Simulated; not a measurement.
# YTl: a trial structure relaxed, part 2 of 3

Aim: relax YTl from this start, hexagonal BN type (P6_3/mmc, No. 194), and see where it ends.

DFT PBE, scalar-relativistic, plane waves, PAW. Earlier steps stand in the parts before.

### 3 Coarse relaxation

Contents of input.yaml:

```yaml
crystal:
  lattice:
    - [3.757040458, 0.0, 0.0]
    - [-1.8785202291, 3.2536924797, 0.0]
    - [0.0, 0.0, 9.9946009629]
  atoms:
    - { symbol: "Y", position: [0.3333333333, 0.6666666667, 0.25] }
    - { symbol: "Y", position: [0.6666666667, 0.3333333333, 0.75] }
    - { symbol: Tl, position: [0.3333333333, 0.6666666667, 0.75] }
    - { symbol: Tl, position: [0.6666666667, 0.3333333333, 0.25] }
basis:
  ecutwfc: 420
kpoints:
  mp_grid: { grid: [6, 6, 2] }
hamiltonian:
  xc: pbe
scf:
  occupations: { method: gaussian, width: 0.1 }
  lower_state_search: "off"
output:
  forces: true
  stress: true
  eigenvalues: true
relax:
  adjacent_minimum: "off"
  f_tol: 0.04
  max_steps: 70
  cell: { stress_tol: 0.4 }
```

Started as:

```bash
dft run input.yaml --threads 1 --pin off --max-ram 2560MiB --backend cpu --events-out ev --progress --plain --runs-dir out
```

What it wrote:

```text
Warning: RAYON_NUM_THREADS=1 ignored (pool sized by the plan → 1); use --threads N
Engine: dft, aarch64-unknown-linux-gnu
Pseudopotentials: kind: paw
Pseudopotential: Y, paw, valence charge 11, recommended cutoff 420 eV (normal), Y.paw
Pseudopotential: Tl, paw, valence charge 13, recommended cutoff 420 eV (normal), Tl.paw
Functional definition: PBE
  parameter kappa = 0.804
  parameter beta = 0.06672455060314922
  exchange = pbe_x(kappa = kappa, mu = beta*pi^2/3)
  correlation = pbe_c(beta = beta)
Crystal: 4 atoms, lattice volume = 122.177 Å³
Basis set: ecut = 420 eV, 2349 PW (Γ), exchange–correlation on 54×54×144 points (8 copies of the dense FFT grid, shifted against one another)
Bands: 29, of which v1, the nominal top of the filled ones, is band 24 counted from 1 (23 counted from 0)
Symmetry: 24 space group operations
Space group: P63/mmc (ITA 194), of the structure as read, at distance tolerance 5.0e-5 Å
k-points: 14 of 72
Non-local potential: Y, projectors of the file, l = 0: 3, l = 1: 2, l = 2: 2, l = 3: 1
Non-local potential: Tl, projectors of the file, l = 0: 2, l = 1: 2, l = 2: 2, l = 3: 1
PAW form: soft (Blöchl's): semilocal exchange-correlation on the pseudo side does not see the compensation charge
PAW one-centre angular grid: Y, 590 points (default); XC on 64 Gauss nodes
PAW one-centre angular grid: Tl, 590 points (default); XC on 64 Gauss nodes
Initial density: superposition of atomic densities (neutral atoms: chi_scale 0, normalization atom), corrected by the library's trained network
Initial wavefunctions: pseudopotential atomic-orbital guess
Functional: x = pbe(κ = 0.804, μ = 0.2195149727645171), c = pbe(β = 0.06672455060314922)
SCF iter   1: F=—  HF=-30560.708320 eV  |F-HF|=—  |Δ(HF+E_count)|=         —  Δρ=1.16e-2  dr2=4.67e-1  ethr=1.77e-3  ⟨swp⟩=7.1  Hψ=1984  notcnv=0
preconditioner: auto → LDOS  [insulator: Δε(μ)=0.432 eV  Ē_g=11.686 eV  σ=0.100 eV  W_gap=0.51  n_scr=36 (ndim 8)  ℏωp=19.0 eV  f_vac=0.076  D(μ)=3.76/eV (n_scr^D=36)  ε∞_Penn≈3.6  β→1.0]
SCF iter   2: F=—  HF=-30560.609471 eV  |F-HF|=—  |Δ(HF+E_count)|=   9.88e-2  Δρ=6.96e-3  dr2=1.16e-1  ethr=9.72e-4  ⟨swp⟩=3.0  Hψ=879  notcnv=0  defer=13
SCF iter   3: F=—  HF=-30560.576219 eV  |F-HF|=—  |Δ(HF+E_count)|=   3.33e-2  Δρ=1.73e-3  dr2=3.13e-3  ethr=2.41e-4  ⟨swp⟩=2.1  Hψ=676  notcnv=0  defer=13
SCF iter   4: F=—  HF=-30560.575994 eV  |F-HF|=—  |Δ(HF+E_count)|=   2.25e-4  Δρ=5.97e-4  dr2=3.93e-4  ethr=6.52e-6  ⟨swp⟩=2.0  Hψ=646  notcnv=0  defer=13
SCF iter   5: F=—  HF=-30560.575949 eV  |F-HF|=—  |Δ(HF+E_count)|=   4.54e-5  Δρ=1.83e-4  dr2=4.49e-5  ethr=8.18e-7  ⟨swp⟩=2.7  Hψ=664  notcnv=0  defer=13
SCF iter   6: F=—  HF=-30560.575979 eV  |F-HF|=—  |Δ(HF+E_count)|=   3.03e-5  Δρ=6.16e-5  dr2=3.11e-6  ethr=9.36e-8  ⟨swp⟩=2.2  Hψ=715  notcnv=0  defer=13
SCF iter   7: F=—  HF=-30560.575979 eV  |F-HF|=—  |Δ(HF+E_count)|=   2.46e-7  Δρ=1.31e-5  dr2=2.59e-7  ethr=6.49e-9  ⟨swp⟩=3.0  Hψ=737  notcnv=0  defer=13
SCF iter   8: F=-30560.575978 eV  HF=-30560.575978 eV  |F-HF|=1.62e-9  |Δ(HF+E_count)|=   7.26e-8  Δρ=1.52e-6  dr2=2.32e-9  ethr=2.08e-10  ⟨swp⟩=9.8  Hψ=2010  notcnv=0
SCF 1 converged in 8 iterations: F = -30560.575978 eV  dr2 = 2.32e-9
relax step   1: F+E_penalty+E_count = -30560.57597849 eV  Δ(F+E_penalty+E_count) = +0.000e0 eV  max|allowed force component| = 1.122e-16 eV/Å  Δτ_max = 0.0000 Å  P = +82.928 GPa  Ω = 122.177 Å³  (8 SCF iters, dr2 threshold 1.00e-7 eV, accepted)
Crystal: 4 atoms, lattice volume = 134.235 Å³
Basis set: ecut = 420 eV, 2625 PW (Γ), exchange–correlation on 54×54×144 points (8 copies of the dense FFT grid, shifted against one another)
Initial density: handed on by an earlier stage of this run
Initial wavefunctions: those handed on with the density
iter 1 solved again at ethr=3.34e-4 eV; its pass at ethr=3.10e-3 eV (dr2=1.61e-1 eV) is discarded
SCF iter   1: F=—  HF=-30568.373850 eV  |F-HF|=—  |Δ(HF+E_count)|=         —  Δρ=6.71e-3  dr2=1.61e-1  ethr=3.34e-4  ⟨swp⟩=1.1  Hψ=2472  notcnv=0
preconditioner: auto → LDOS  [insulator: Δε(μ)=0.449 eV  Ē_g=14.917 eV  σ=0.100 eV  W_gap=0.51  n_scr=36 (ndim 8)  ℏωp=21.3 eV  f_vac=0.191  D(μ)=4.13/eV (n_scr^D=36)  ε∞_Penn≈3.0  β→1.0]
SCF iter   2: F=—  HF=-30568.321350 eV  |F-HF|=—  |Δ(HF+E_count)|=   5.25e-2  Δρ=3.14e-3  dr2=8.54e-3  ethr=3.34e-4  ⟨swp⟩=2.4  Hψ=565  notcnv=0
SCF iter   3: F=—  HF=-30568.323457 eV  |F-HF|=—  |Δ(HF+E_count)|=   2.11e-3  Δρ=1.35e-3  dr2=3.72e-3  ethr=1.78e-5  ⟨swp⟩=2.4  Hψ=689  notcnv=0
SCF iter   4: F=—  HF=-30568.322546 eV  |F-HF|=—  |Δ(HF+E_count)|=   9.11e-4  Δρ=8.10e-4  dr2=6.01e-4  ethr=7.74e-6  ⟨swp⟩=2.0  Hψ=632  notcnv=0
SCF iter   5: F=—  HF=-30568.322440 eV  |F-HF|=—  |Δ(HF+E_count)|=   1.07e-4  Δρ=2.02e-4  dr2=4.34e-5  ethr=1.25e-6  ⟨swp⟩=2.0  Hψ=712  notcnv=0
SCF iter   6: F=—  HF=-30568.322497 eV  |F-HF|=—  |Δ(HF+E_count)|=   5.71e-5  Δρ=3.87e-5  dr2=1.87e-6  ethr=9.05e-8  ⟨swp⟩=2.0  Hψ=631  notcnv=0
SCF iter   7: F=-30568.322498 eV  HF=-30568.322498 eV  |F-HF|=3.54e-8  |Δ(HF+E_count)|=   1.23e-6  Δρ=6.30e-6  dr2=4.38e-8  ethr=8.33e-10  ⟨swp⟩=8.1  Hψ=2013  notcnv=0
SCF 2 converged in 7 iterations: F = -30568.322498 eV  dr2 = 4.38e-8
relax step   2: F+E_penalty+E_count = -30568.32249809 eV  Δ(F+E_penalty+E_count) = -7.747e0 eV  max|allowed force component| = 1.388e-16 eV/Å  Δτ_max = 0.0000 Å  P = +53.083 GPa  Ω = 134.235 Å³  energy of the carried Pulay correction = -3.622e-3 eV  (7 SCF iters, dr2 threshold 4.00e-7 eV, accepted)
Crystal: 4 atoms, lattice volume = 146.354 Å³
Basis set: ecut = 420 eV, 2817 PW (Γ), exchange–correlation on 54×54×144 points (8 copies of the dense FFT grid, shifted against one another)
iter 1 solved again at ethr=3.27e-4 eV; its pass at ethr=3.10e-3 eV (dr2=1.57e-1 eV) is discarded
SCF iter   1: F=—  HF=-30573.581761 eV  |F-HF|=—  |Δ(HF+E_count)|=         —  Δρ=6.31e-3  dr2=1.58e-1  ethr=3.27e-4  ⟨swp⟩=1.0  Hψ=2476  notcnv=0
preconditioner: auto → LDOS  [metal: Δε(μ)=0.012 eV  Ē_g=10.719 eV  σ=0.100 eV  W_gap=0.07  n_scr=36 (ndim 8)  ℏωp=17.4 eV  f_vac=0.165  D(μ)=4.02/eV (n_scr^D=36)  β→1.0]
SCF iter   2: F=—  HF=-30573.530896 eV  |F-HF|=—  |Δ(HF+E_count)|=   5.09e-2  Δρ=2.81e-3  dr2=7.43e-3  ethr=3.27e-4  ⟨swp⟩=2.8  Hψ=685  notcnv=0
SCF iter   3: F=—  HF=-30573.532951 eV  |F-HF|=—  |Δ(HF+E_count)|=   2.06e-3  Δρ=1.18e-3  dr2=3.25e-3  ethr=1.55e-5  ⟨swp⟩=2.0  Hψ=654  notcnv=0
SCF iter   4: F=—  HF=-30573.532339 eV  |F-HF|=—  |Δ(HF+E_count)|=   6.12e-4  Δρ=7.21e-4  dr2=7.69e-4  ethr=6.76e-6  ⟨swp⟩=2.0  Hψ=632  notcnv=0
SCF iter   5: F=—  HF=-30573.532168 eV  |F-HF|=—  |Δ(HF+E_count)|=   1.71e-4  Δρ=2.18e-4  dr2=8.14e-5  ethr=1.60e-6  ⟨swp⟩=2.7  Hψ=690  notcnv=0
SCF iter   6: F=—  HF=-30573.532222 eV  |F-HF|=—  |Δ(HF+E_count)|=   5.44e-5  Δρ=3.83e-5  dr2=2.88e-6  ethr=1.70e-7  ⟨swp⟩=2.0  Hψ=632  notcnv=0
SCF iter   7: F=-30573.532223 eV  HF=-30573.532223 eV  |F-HF|=6.27e-8  |Δ(HF+E_count)|=   6.48e-7  Δρ=9.07e-6  dr2=8.13e-8  ethr=8.33e-10  ⟨swp⟩=7.3  Hψ=1957  notcnv=0
SCF 3 converged in 7 iterations: F = -30573.532223 eV  dr2 = 8.13e-8
relax step   3: F+E_penalty+E_count = -30573.53222297 eV  Δ(F+E_penalty+E_count) = -5.210e0 eV  max|allowed force component| = 6.245e-17 eV/Å  Δτ_max = 0.0000 Å  P = +33.436 GPa  Ω = 146.354 Å³  energy of the carried Pulay correction = -6.979e-3 eV  (7 SCF iters, dr2 threshold 4.00e-7 eV, accepted)
[... from here on, the SCF cycles and remarks between the steps are left out ...]
relax step   4: F+E_penalty+E_count = -30576.99790825 eV  Δ(F+E_penalty+E_count) = -3.466e0 eV  max|allowed force component| = 8.095e-17 eV/Å  Δτ_max = 0.0000 Å  P = +20.407 GPa  Ω = 158.377 Å³  energy of the carried Pulay correction = -1.007e-2 eV  (6 SCF iters, dr2 threshold 4.00e-7 eV, accepted)
relax step   5: F+E_penalty+E_count = -30579.26793005 eV  Δ(F+E_penalty+E_count) = -2.270e0 eV  max|allowed force component| = 2.220e-16 eV/Å  Δτ_max = 0.0000 Å  P = +11.628 GPa  Ω = 169.259 Å³  energy of the carried Pulay correction = -1.274e-2 eV  (6 SCF iters, dr2 threshold 4.00e-7 eV, accepted)
relax step   6: F+E_penalty+E_count = -30580.68992345 eV  Δ(F+E_penalty+E_count) = -1.422e0 eV  max|allowed force component| = 1.128e-16 eV/Å  Δτ_max = 0.0000 Å  P = +4.989 GPa  Ω = 176.512 Å³  energy of the carried Pulay correction = -1.460e-2 eV  (7 SCF iters, dr2 threshold 4.00e-7 eV, accepted)
relax step   7: F+E_penalty+E_count = -30581.40367359 eV  Δ(F+E_penalty+E_count) = -7.138e-1 eV  max|allowed force component| = 7.633e-17 eV/Å  Δτ_max = 0.0000 Å  P = +1.282 GPa  Ω = 175.754 Å³  energy of the carried Pulay correction = -1.479e-2 eV  (6 SCF iters, dr2 threshold 4.00e-7 eV, accepted)
relax step   8: F+E_penalty+E_count = -30581.86974967 eV  Δ(F+E_penalty+E_count) = -4.661e-1 eV  max|allowed force component| = 2.966e-16 eV/Å  Δτ_max = 0.0000 Å  P = -0.510 GPa  Ω = 170.202 Å³  energy of the carried Pulay correction = -1.391e-2 eV  (6 SCF iters, dr2 threshold 4.00e-7 eV, accepted)
relax step   9: F+E_penalty+E_count = -30582.32440574 eV  Δ(F+E_penalty+E_count) = -4.547e-1 eV  max|allowed force component| = 1.527e-16 eV/Å  Δτ_max = 0.0000 Å  P = -1.514 GPa  Ω = 162.396 Å³  energy of the carried Pulay correction = -1.246e-2 eV  (6 SCF iters, dr2 threshold 4.00e-7 eV, accepted)
relax step  10: F+E_penalty+E_count = -30582.77403971 eV  Δ(F+E_penalty+E_count) = -4.496e-1 eV  max|allowed force component| = 2.082e-16 eV/Å  Δτ_max = 0.0000 Å  P = -1.830 GPa  Ω = 153.649 Å³  energy of the carried Pulay correction = -1.066e-2 eV  (6 SCF iters, dr2 threshold 4.00e-7 eV, accepted)
relax step  11: F+E_penalty+E_count = -30583.18804097 eV  Δ(F+E_penalty+E_count) = -4.140e-1 eV  max|allowed force component| = 1.110e-16 eV/Å  Δτ_max = 0.0000 Å  P = -1.448 GPa  Ω = 144.522 Å³  energy of the carried Pulay correction = -8.623e-3 eV  (6 SCF iters, dr2 threshold 4.00e-7 eV, accepted)
relax step  12: F+E_penalty+E_count = -30583.42687037 eV  Δ(F+E_penalty+E_count) = -2.388e-1 eV  max|allowed force component| = 1.434e-16 eV/Å  Δτ_max = 0.0000 Å  P = +0.277 GPa  Ω = 135.163 Å³  energy of the carried Pulay correction = -6.359e-3 eV  (7 SCF iters, dr2 threshold 4.00e-7 eV, accepted)
relax step  13: F+E_penalty+E_count = -30583.41558653 eV  Δ(F+E_penalty+E_count) = +1.128e-2 eV  max|allowed force component| = 3.701e-17 eV/Å  Δτ_max = 0.0000 Å  P = -1.479 GPa  Ω = 136.108 Å³  energy of the carried Pulay correction = -6.736e-3 eV  (6 SCF iters, dr2 threshold 4.00e-7 eV, rejected (line search))
relax step  14: F+E_penalty+E_count = -30583.43499771 eV  Δ(F+E_penalty+E_count) = -8.127e-3 eV  max|allowed force component| = 1.064e-16 eV/Å  Δτ_max = 0.0000 Å  P = +0.119 GPa  Ω = 134.437 Å³  energy of the carried Pulay correction = -6.211e-3 eV  (7 SCF iters, accepted)
relax step  15: F+E_penalty+E_count = -30584.05058240 eV  Δ(F+E_penalty+E_count) = -6.156e-1 eV  max|allowed force component| = 1.966e-16 eV/Å  Δτ_max = 0.0000 Å  P = +5.547 GPa  Ω = 134.437 Å³  stress off target by 8.19e0 GPa  SCF on the basis re-selected at this cell (its energy is not comparable with the rows above)  (7 SCF iters)
relax step  16: F+E_penalty+E_count = -30584.27079559 eV  Δ(F+E_penalty+E_count) = -2.202e-1 eV  max|allowed force component| = 8.558e-17 eV/Å  Δτ_max = 0.0000 Å  P = +3.766 GPa  Ω = 138.975 Å³  energy of the carried Pulay correction = -5.946e-4 eV  (6 SCF iters, dr2 threshold 4.00e-7 eV, accepted)
relax step  17: F+E_penalty+E_count = -30584.47208593 eV  Δ(F+E_penalty+E_count) = -2.013e-1 eV  max|allowed force component| = 6.245e-17 eV/Å  Δτ_max = 0.0000 Å  P = +1.955 GPa  Ω = 144.983 Å³  energy of the carried Pulay correction = -1.341e-3 eV  (7 SCF iters, dr2 threshold 4.00e-7 eV, accepted)
relax step  18: F+E_penalty+E_count = -30584.56081906 eV  Δ(F+E_penalty+E_count) = -8.873e-2 eV  max|allowed force component| = 6.708e-17 eV/Å  Δτ_max = 0.0000 Å  P = +0.451 GPa  Ω = 151.792 Å³  energy of the carried Pulay correction = -2.126e-3 eV  (7 SCF iters, dr2 threshold 4.00e-7 eV, accepted)
relax step  19: F+E_penalty+E_count = -30584.56587816 eV  Δ(F+E_penalty+E_count) = -5.059e-3 eV  max|allowed force component| = 4.395e-17 eV/Å  Δτ_max = 0.0000 Å  P = -0.004 GPa  Ω = 154.252 Å³  energy of the carried Pulay correction = -2.395e-3 eV  (6 SCF iters, dr2 threshold 4.00e-7 eV, accepted)
iter 1 solved again at ethr=7.63e-8 eV; its pass at ethr=3.10e-3 eV (dr2=3.66e-5 eV) is discarded
SCF iter   1: F=—  HF=-30584.567314 eV  |F-HF|=—  |Δ(HF+E_count)|=         —  Δρ=1.03e-4  dr2=2.57e-6  ethr=7.63e-8  ⟨swp⟩=3.5  Hψ=2686  notcnv=0
preconditioner: auto → LDOS  [metal: Δε(μ)=0.023 eV  Ē_g=9.433 eV  σ=0.100 eV  W_gap=0.13  n_scr=22 (ndim 8)  ℏωp=16.9 eV  f_vac=0.047  D(μ)=9.54/eV (n_scr^D=84)  β→1.0]
SCF iter   2: F=—  HF=-30584.567374 eV  |F-HF|=—  |Δ(HF+E_count)|=   6.01e-5  Δρ=3.02e-5  dr2=1.21e-6  ethr=5.35e-9  ⟨swp⟩=2.0  Hψ=637  notcnv=0
SCF iter   3: F=—  HF=-30584.567373 eV  |F-HF|=—  |Δ(HF+E_count)|=   5.06e-7  Δρ=8.28e-6  dr2=6.97e-8  ethr=2.52e-9  ⟨swp⟩=2.0  Hψ=608  notcnv=0
SCF iter   4: F=—  HF=-30584.567374 eV  |F-HF|=—  |Δ(HF+E_count)|=   1.51e-7  Δρ=2.86e-6  dr2=1.31e-8  ethr=1.45e-10  ⟨swp⟩=2.0  Hψ=632  notcnv=0
SCF iter   5: F=-30584.567374 eV  HF=-30584.567374 eV  |F-HF|=5.09e-11  |Δ(HF+E_count)|=   1.18e-8  Δρ=8.38e-7  dr2=1.49e-9  ethr=5.33e-12  ⟨swp⟩=5.4  Hψ=1689  notcnv=0
SCF 20 converged in 5 iterations: F = -30584.567374 eV  dr2 = 1.49e-9
relax step  20: F+E_penalty+E_count = -30584.56737355 eV  Δ(F+E_penalty+E_count) = -1.495e-3 eV  max|allowed force component| = 4.163e-17 eV/Å  Δτ_max = 0.0000 Å  P = -0.007 GPa  Ω = 154.252 Å³  stress off target by 2.21e-2 GPa  SCF on the basis re-selected at this cell (its energy is not comparable with the rows above)  (5 SCF iters)
basis re-selected at this cell: Δ(F+E_penalty+E_count) = -1.495e-3 eV, ΔP = -0.003 GPa vs the last step (what re-selecting the basis moved, of the pressure what is left beyond the Pulay correction that the steps carried, after the strain that the cell walked since its last selection, with what the two solves' SCF thresholds leave and, on support functions, any second-order correction that the steps lacked; it is no measure of the basis error at this ecutwfc). This SCF's stress stands 2.21e-2 GPa from its target on what of the cell is left free (relax.cell.stress_tol is 4.00e-1 GPa) and its largest allowed force component is 4.16e-17 eV/Å (relax.f_tol is 4.00e-2 eV/Å): within both
SCF converged after 5 iterations
Free energy (F): -30584.567374 eV
Harris-Foulkes:  -30584.567374 eV  (|F-HF|=5.09e-11)
Internal energy: -30584.519672 eV  (E = F + TS)
E sigma→0 (E₀):  -30584.543523 eV
Entropy (-TS):   -0.047702 eV (-11.925 meV/atom)
Fermi energy:    6.789268 eV
--- Per-component energies (eV) ---
  E_band       = -379.862880
  E_kinetic    = 1275.263286
  E_local      = -3952.477700  (includes V_loc(G=0)·N_el)
  E_nonlocal   = 731.412777
  E_hartree    = 1449.749471
  E_xc         = -805.542554
  E_vxc        = -679.544647  (∫ρ·V_xc dr)
  E_paw        = -25980.078161  (= ΣΔE_a)
  E_vpaw       = -654.015926  (= ΣTr[D̂ρ^β])
  E_aug_tail   = 0.000073  (compensation charges beyond the density's cutoff)
  E_ewald      = -3302.846865
  E_smearing   = -0.047702  (= −TS)
  E_closure    = 0.000000  (closes the sum)
  Σ components = -30584.567374   (vs F -30584.567374, Δ=0.00e0)
--- Forces (eV/Å), atoms counted from 1 ---
  atom   1  Y     -0.00000000     0.00000000     0.00000000
  atom   2  Y      0.00000000     0.00000000     0.00000000
  atom   3  Tl     0.00000000     0.00000000     0.00000000
  atom   4  Tl    -0.00000000    -0.00000000     0.00000000
  max |Σ_I F_I| component: 1.85e-17 eV/Å
--- Stress (GPa, compression-positive) ---
       -0.021785       0.000000       0.000000
        0.000000      -0.021785       0.000000
        0.000000       0.000000       0.022051
  P = ⅓ Tr σ = -0.0072 GPa (-0.072 kbar)
--- Band table (eV; the first three rows and the last of 14) ---
  k-point 0: bands = ["-36.4213", "-36.4170", "-16.4130", "-16.4130", "-16.4127", "-16.3896", "-16.3896", "-16.3577", "-4.5597", "-4.5434", "-4.4219", "-4.4219", "-4.3519", "-4.3519", "-4.3493", "-4.3493", "-4.3211", "-4.3211", "-0.5437", "0.9201", "6.0480", "6.5105", "6.5105", "6.8097", "6.8097", "8.2243", "8.2243", "9.0117", "9.4422"]
  k-point 1: bands = ["-36.4190", "-36.4190", "-16.4017", "-16.4017", "-16.4017", "-16.4017", "-16.3988", "-16.3988", "-4.4710", "-4.4710", "-4.3829", "-4.3829", "-4.3829", "-4.3829", "-4.3301", "-4.3301", "-4.3301", "-4.3301", "0.3444", "0.3444", "6.0094", "6.0094", "6.3309", "6.3309", "6.3309", "6.3309", "9.3264", "9.3264", "9.3264"]
  k-point 2: bands = ["-36.4210", "-36.4172", "-16.4137", "-16.4135", "-16.4094", "-16.3921", "-16.3886", "-16.3609", "-4.5554", "-4.5417", "-4.4262", "-4.4178", "-4.3679", "-4.3625", "-4.3539", "-4.3473", "-4.3255", "-4.3179", "-0.4031", "0.9202", "6.1216", "6.1881", "6.5173", "6.6419", "7.0979", "7.9216", "8.1256", "9.3246", "9.5821"]
  k-point 13: bands = ["-36.4187", "-36.4187", "-16.4281", "-16.4281", "-16.4020", "-16.4020", "-16.3774", "-16.3774", "-4.4545", "-4.4545", "-4.3902", "-4.3902", "-4.3816", "-4.3816", "-4.3652", "-4.3652", "-4.3596", "-4.3596", "0.8879", "0.8879", "4.7769", "4.7769", "6.2587", "6.2587", "7.1912", "7.1912", "8.5987", "8.5987", "9.4772"]
--- Relaxed structure (18 steps of the walk, 17 accepted, 2 SCFs on fresh bases) ---
  F+E_penalty+E_count = -30584.56737355 eV   max|allowed force component| = 4.163e-17 eV/Å   (the final SCF, on the basis selected at the relaxed cell)
  cell:  # Å, volume = 154.2516 Å³
    - [5.38264084457203, 8.271579852206707e-11, 0.0]
    - [-2.691320422357649, 4.661503710805746, 0.0]
    - [0.0, 0.0, 6.147636398887703]
  atoms:
    - { symbol: Y, position: [0.33333333333333326, 0.6666666666666665, 0.24999999999999994] }
    - { symbol: Y, position: [0.6666666666666665, 0.3333333333333333, 0.7499999999999997] }
    - { symbol: Tl, position: [0.33333333333333326, 0.6666666666666665, 0.7499999999999997] }
    - { symbol: Tl, position: [0.6666666666666665, 0.3333333333333333, 0.24999999999999994] }
```

Run time: 69 s. Hardware: 1 thread of Arm Neoverse V1, shared host; peak memory 0.4 GiB.

The steps of the relaxation:

```
step  E - E(step 1) (eV/cell)  largest force component (eV/Å)  pressure (GPa)  volume (Å³)
   1                   0.0000                          0.0000           82.93       122.18
   2                  -7.7465                          0.0000           53.08       134.23
   3                 -12.9562                          0.0000           33.44       146.35
   4                 -16.4219                          0.0000           20.41       158.38
   5                 -18.6920                          0.0000           11.63       169.26
   6                 -20.1139                          0.0000            4.99       176.51
   7                 -20.8277                          0.0000            1.28       175.75
   8                 -21.2938                          0.0000           -0.51       170.20
   9                 -21.7484                          0.0000           -1.51       162.40
  10                 -22.1981                          0.0000           -1.83       153.65
  11                 -22.6121                          0.0000           -1.45       144.52
  12                 -22.8509                          0.0000            0.28       135.16
  13                 -22.8396                          0.0000           -1.48       136.11
  14                 -22.8590                          0.0000            0.12       134.44
  15                 -23.4746                          0.0000            5.55       134.44
  16                 -23.6948                          0.0000            3.77       138.98
  17                 -23.8961                          0.0000            1.95       144.98
  18                 -23.9848                          0.0000            0.45       151.79
  19                 -23.9899                          0.0000            0.00       154.25
  20                 -23.9914                          0.0000           -0.01       154.25
```

Step 1 is the start. Steps 15, 20 each repeat the geometry before them on a plane-wave basis chosen anew, so the energy can jump there without any move. Step 13 was tried and not accepted.

|  | before | after | change |
| --- | --- | --- | --- |
| a (Å) | 3.757 | 5.383 | +43.3 % |
| b (Å) | 3.757 | 5.383 | +43.3 % |
| c (Å) | 9.995 | 6.148 | -38.5 % |
| volume (Å³/atom) | 30.54 | 38.56 | +26.3 % |
| shortest distance (Å) | 2.169 | 3.074 | +41.7 % |
| space group (0.01 Å) | P6_3/mmc | P6_3/mmc | same |

Forces and stress were held to the start's 24 operations: a distortion of lower symmetry was not tested.

(Continued in part 3 of 3.)
